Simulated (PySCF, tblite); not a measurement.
**C₇H₁₄GeO: geometry, infrared bands and NMR shifts**

What infrared bands and NMR shifts should C₇H₁₄GeO (`[GeH3][CH2][C@@H]1CC=CCCO1`) show?

Computed with tblite 0.8.0 and PySCF 2.14.0, with density-fitted response routines of our own, on a single molecule in the gas phase. Atoms count from 0, in the outputs and in this text.

## Step 1: The starting structure

23 atoms, charge 0, multiplicity 1; geometry from: force field or distance geometry start.

Bonds of the start (Å): Ge0–C1 1.96, C1–C2 1.52, C2–C3 1.54, C3–C4 1.51, C4–C5 1.35, C5–C6 1.51, C6–C7 1.54, C7–O8 1.42, O8–C2 1.42, Ge0–H9 1.55, Ge0–H10 1.55, Ge0–H11 1.54, C1–H12 1.12, C1–H13 1.11, C2–H14 1.12, C3–H15 1.12, C3–H16 1.10, C4–H17 1.09, C5–H18 1.09, C6–H19 1.10, C6–H20 1.12, C7–H21 1.11, C7–H22 1.11.

## Step 2: Optimising the geometry with GFN2-xTB

What the job is given:

```
{"job": {"kind": "relax", "xc": "GFN2-xTB", "basis": "xTB"}, "charge": 0, "multiplicity": 1}
Ge     3.075400     0.946300     0.610400
C      2.025400    -0.493900    -0.200100
C      0.537200    -0.296200     0.045200
C     -0.259300    -1.482400    -0.542100
C     -1.638800    -1.592700     0.070700
C     -2.549500    -0.604800    -0.006500
C     -2.280800     0.714400    -0.688300
C     -1.059700     1.430200    -0.079200
O      0.145400     0.903400    -0.608700
H      2.661600     2.295400    -0.037400
H      2.773400     1.004200     2.131000
H      4.573200     0.686600     0.380800
H      2.359500    -1.449300     0.284300
H      2.253800    -0.536500    -1.281800
H      0.378100    -0.233500     1.149400
H      0.270500    -2.439100    -0.296500
H     -0.333300    -1.399200    -1.636100
H     -1.907400    -2.511000     0.584300
H     -3.512800    -0.752700     0.471500
H     -2.125600     0.551500    -1.767800
H     -3.180500     1.363600    -0.554400
H     -1.095300     1.420700     1.032000
H     -1.115400     2.501900    -0.367800
```

Launch:

```bash
> OMP_NUM_THREADS=1 python probes_run.py task.json out
```

One launch serves the whole session: the jobs run in the order shown.

**Question.** This job is followed by: GFN2-xTB harmonic vibrations, gas phase; GIAO PBE0/pcSseg-1 NMR shielding, non-relativistic, gas phase. What will the session give for the following? strongest single infrared mode (GFN2-xTB); zero-point energy (GFN2-xTB); ¹³C shifts against TMS (PBE0/pcSseg-1); ¹H shifts against TMS (PBE0/pcSseg-1, means over atoms taken as alike); ⁷³Ge shifts against GeMe4 (PBE0/pcSseg-1); ¹⁷O shifts against H2O (PBE0/pcSseg-1); surface potential, least and greatest.

As calculated:

```
                                                              quantity                                                                       value
                             strongest single infrared mode (GFN2-xTB)                                                       2109 cm⁻¹, 411 km/mol
                                          zero-point energy (GFN2-xTB)                                                              117.5 kcal/mol
                                ¹³C shifts against TMS (PBE0/pcSseg-1)                              142.6, 140.7, 78.8, 72.7, 43.4, 35.5, 24.8 ppm
¹H shifts against TMS (PBE0/pcSseg-1, means over atoms taken as alike)  6.41, 6.36, 3.98, 3.40, 3.31, 3.08, 2.74, 2.64, 2.23, 1.99, 1.41, 1.39 ppm
                             ⁷³Ge shifts against GeMe4 (PBE0/pcSseg-1)                                                                    -251 ppm
                                ¹⁷O shifts against H2O (PBE0/pcSseg-1)                                                                   109.0 ppm
                                 surface potential, least and greatest                                                          -0.91 V and 0.77 V
```

What this shows: Over 103 steps the energy fell by 0.388 eV; of the close pairs, Ge0–H9 changed most, 1.553 to 1.488 Å. No mode is imaginary among the 63: a minimum at this level. The strongest single mode, at 2109 cm⁻¹, moves mainly H9. GFN2-xTB is a fitted tight-binding method: band positions and strengths are rough. Its intensities can rank the bands wrongly. Spin-orbit coupling is left out, which matters for shieldings and couplings at and beside the heavy atoms.

Wall time with 23 atoms in the input: PBE0/pcSseg-1 NMR shielding in PySCF, 2.4 min, on one thread of Intel Xeon at 2.7 GHz. Time covers all that its run computed. The hosts were shared with other jobs, which can slow a run.
